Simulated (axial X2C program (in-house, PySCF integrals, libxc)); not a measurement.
**AtTi⁺: properties at the nuclei**

Aim: properties at the nuclei of AtTi⁺, with spin–orbit coupling in the Hamiltonian from the start.

Program: an in-house X2C program for linear molecules on PySCF integrals. Level of theory: two-component X2C with atomic mean-field terms, At dyall-cv3z, Ti dyall-cv3z. These are calculated values, not measurements.

### 1 The job

task.json

```json
{"zs": [85, 22], "q": 1, "bas": ["dyall-cv3z", "dyall-cv3z"], "r0": 2.83, "levels": ["PBE0", "HF", "PBE", "LDA", "PBE50"], "nst": 3}
```

Keys: zs atomic numbers; q charge; bas basis sets; r0 starting distance in Å; levels methods (HF also brings MP2); nst determinants followed.

Run with:

```console
> python soeom.py task.json out
```

Nuclei are Gaussian, cores are contracted, and the Gaunt term is on.

### 2 Expectation values, lowest determinant

R = 2.598 Å. State: Ω = 1 (excess of +ω over −ω: ω = -1/2, ω = 3/2).

Output of the PBE0 run:

```text
two-component X2C + atomic mean field  PBE0
basis functions 264  fitting functions 1472  grid points 5801
iter        total energy     max residual
   1     -23737.905940088     4.82e-05
   2     -23737.905940088     3.30e-06
converged
one-electron -33117.74239304  Coulomb 9485.30957071  exact exchange -114.01145784  xc functional -349.19229875  nuclear repulsion 380.89352749  atomic mean-field constant -23.16288865
```

The highest occupied spinor is 72% At p, 16% Ti d, 5% Ti p.

| level | Eeff magnitude (GV/cm) | Ws magnitude At (kHz) | A∥/gI At (MHz) | qzz At (a.u.) | A∥/gI Ti (MHz) | qzz Ti (a.u.) |
| --- | --- | --- | --- | --- | --- | --- |
| PBE0 | 3.45 | 5 | -64.2 | 4.43 | 88 | -0.40 |
| HF | 6.16 | 8.33 | -219 | 6.92 | 231 | -0.52 |
| PBE | 1.43 | 2.49 | -40.3 | 2.80 | -33.5 | -0.33 |
| LDA | 0.873 | 1.82 | 24.4 | 2.57 | -68 | -0.29 |
| PBE50 | 3.44 | 4.77 | -130 | 5.75 | 182 | -0.47 |

Eeff is the effective electric field on the electron dipole moment in this Ω state and Ws the scalar–pseudoscalar constant (defined with the proton number Z and per Ω); A∥ is the parallel hyperfine constant, which follows by multiplying with the nuclear g factor gI = μI/(I μN); qzz is the electric field gradient, eQq0 = 234.96 MHz × Q/barn × qzz. The operators were transformed with the bare-nucleus X2C matrices.

### 3 Expectation values, a higher determinant

R = 2.598 Å. State: Ω = 3 (excess of +ω over −ω: ω = 1/2, ω = 5/2), 0.01 eV above the lowest in the PBE0 search for states (made at or near this distance, with looser thresholds).

Output of the PBE0 run:

```text
two-component X2C + atomic mean field  PBE0
basis functions 264  fitting functions 1472  grid points 5801
iter        total energy     max residual
   1     -23737.905651184     3.91e-05
   2     -23737.905651184     2.72e-06
converged
one-electron -33117.72121637  Coulomb 9485.29027657  exact exchange -114.01226290  xc functional -349.19308733  nuclear repulsion 380.89352749  atomic mean-field constant -23.16288865
```

The highest occupied spinor is 73% At p, 16% Ti d, 5% Ti p.

| level | Eeff magnitude (GV/cm) | Ws magnitude At (kHz) | A∥/gI At (MHz) | qzz At (a.u.) | A∥/gI Ti (MHz) | qzz Ti (a.u.) |
| --- | --- | --- | --- | --- | --- | --- |
| PBE0 | 4.22 | 2 | -2.66 | 4.19 | 212 | -0.42 |
| HF | 6.94 | 3.12 | 53.8 | 6.72 | 157 | -0.52 |
| PBE | 1.43 | 0.83 | 14.9 | 2.79 | 250 | -0.34 |
| LDA | 0.871 | 0.607 | -6.71 | 2.56 | 265 | -0.30 |
| PBE50 | 4.56 | 2.09 | 14 | 5.40 | 181 | -0.48 |

### 4 Expectation values, a higher determinant

R = 2.598 Å. State: Ω = 2 (excess of +ω over −ω: ω = 1/2, ω = 3/2), 0.12 eV above the lowest in the PBE0 search for states (made at or near this distance, with looser thresholds).

Output of the PBE0 run:

```text
two-component X2C + atomic mean field  PBE0
basis functions 264  fitting functions 1472  grid points 5801
iter        total energy     max residual
   1     -23737.901540655     7.07e-05
   2     -23737.901540658     8.93e-06
converged
one-electron -33119.22375323  Coulomb 9486.84356246  exact exchange -114.02526947  xc functional -349.22671926  nuclear repulsion 380.89352749  atomic mean-field constant -23.16288865
```

The highest occupied spinor is 49% Ti d, 39% At p, 4% Ti p.

| level | Eeff magnitude (GV/cm) | Ws magnitude At (kHz) | A∥/gI At (MHz) | qzz At (a.u.) | A∥/gI Ti (MHz) | qzz Ti (a.u.) |
| --- | --- | --- | --- | --- | --- | --- |
| PBE0 | 7.19 | 4.63 | 266 | 4.54 | 312 | -0.09 |
| HF | 6.03 | 3.87 | 83.7 | 6.29 | 347 | 0.11 |
| PBE | 6.7 | 4.22 | 332 | 4.03 | 295 | -0.20 |
| LDA | 6.74 | 4.27 | 350 | 4.46 | 305 | -0.23 |
| PBE50 | 6.58 | 4.24 | 186 | 5.74 | 332 | 0.00 |

### 5 Summary of results

```
                                        quantity                                            value
                              lowest determinant  Ω = 1 (excess of +ω over −ω: ω = -1/2, ω = 3/2)
                    Eeff magnitude (GV/cm), PBE0                                             3.45
                     Ws magnitude At (kHz), PBE0                                                5
                            A∥/gI At (MHz), PBE0                                            -64.2
                             qzz At (a.u.), PBE0                                             4.43
                              higher determinant   Ω = 3 (excess of +ω over −ω: ω = 1/2, ω = 5/2)
Eeff magnitude (GV/cm), PBE0, higher determinant                                             4.22
 Ws magnitude At (kHz), PBE0, higher determinant                                                2
        A∥/gI At (MHz), PBE0, higher determinant                                            -2.66
         qzz At (a.u.), PBE0, higher determinant                                             4.19
                              higher determinant   Ω = 2 (excess of +ω over −ω: ω = 1/2, ω = 3/2)
Eeff magnitude (GV/cm), PBE0, higher determinant                                             7.19
 Ws magnitude At (kHz), PBE0, higher determinant                                             4.63
        A∥/gI At (MHz), PBE0, higher determinant                                              266
         qzz At (a.u.), PBE0, higher determinant                                             4.54
```

**Reading.** In the first state, the effective field runs from 0.873 to 6.16 GV/cm over the mean-field levels, so the levels don't agree on it. The expectation values come from single determinants, which for open shells can mix terms of unlike spin or miss the lowest Ω, so a determinant need not be a state. Eeff is the effective electric field on the electron dipole moment in this Ω state and Ws the scalar–pseudoscalar constant (defined with the proton number Z and per Ω); A∥ is the parallel hyperfine constant, which follows by multiplying with the nuclear g factor gI = μI/(I μN); qzz is the electric field gradient, eQq0 = 234.96 MHz × Q/barn × qzz. The operators were transformed with the bare-nucleus X2C matrices. A second determinant lies within 0.1 eV of the first, so their order is not settled at this level.

Run times: 3 timed runs behind this (inputs of 2 atoms) took 6.3 to 6.7 s of wall time each, on one thread of Intel Xeon 6975P-C (Granite Rapids). The hosts were shared with other jobs.
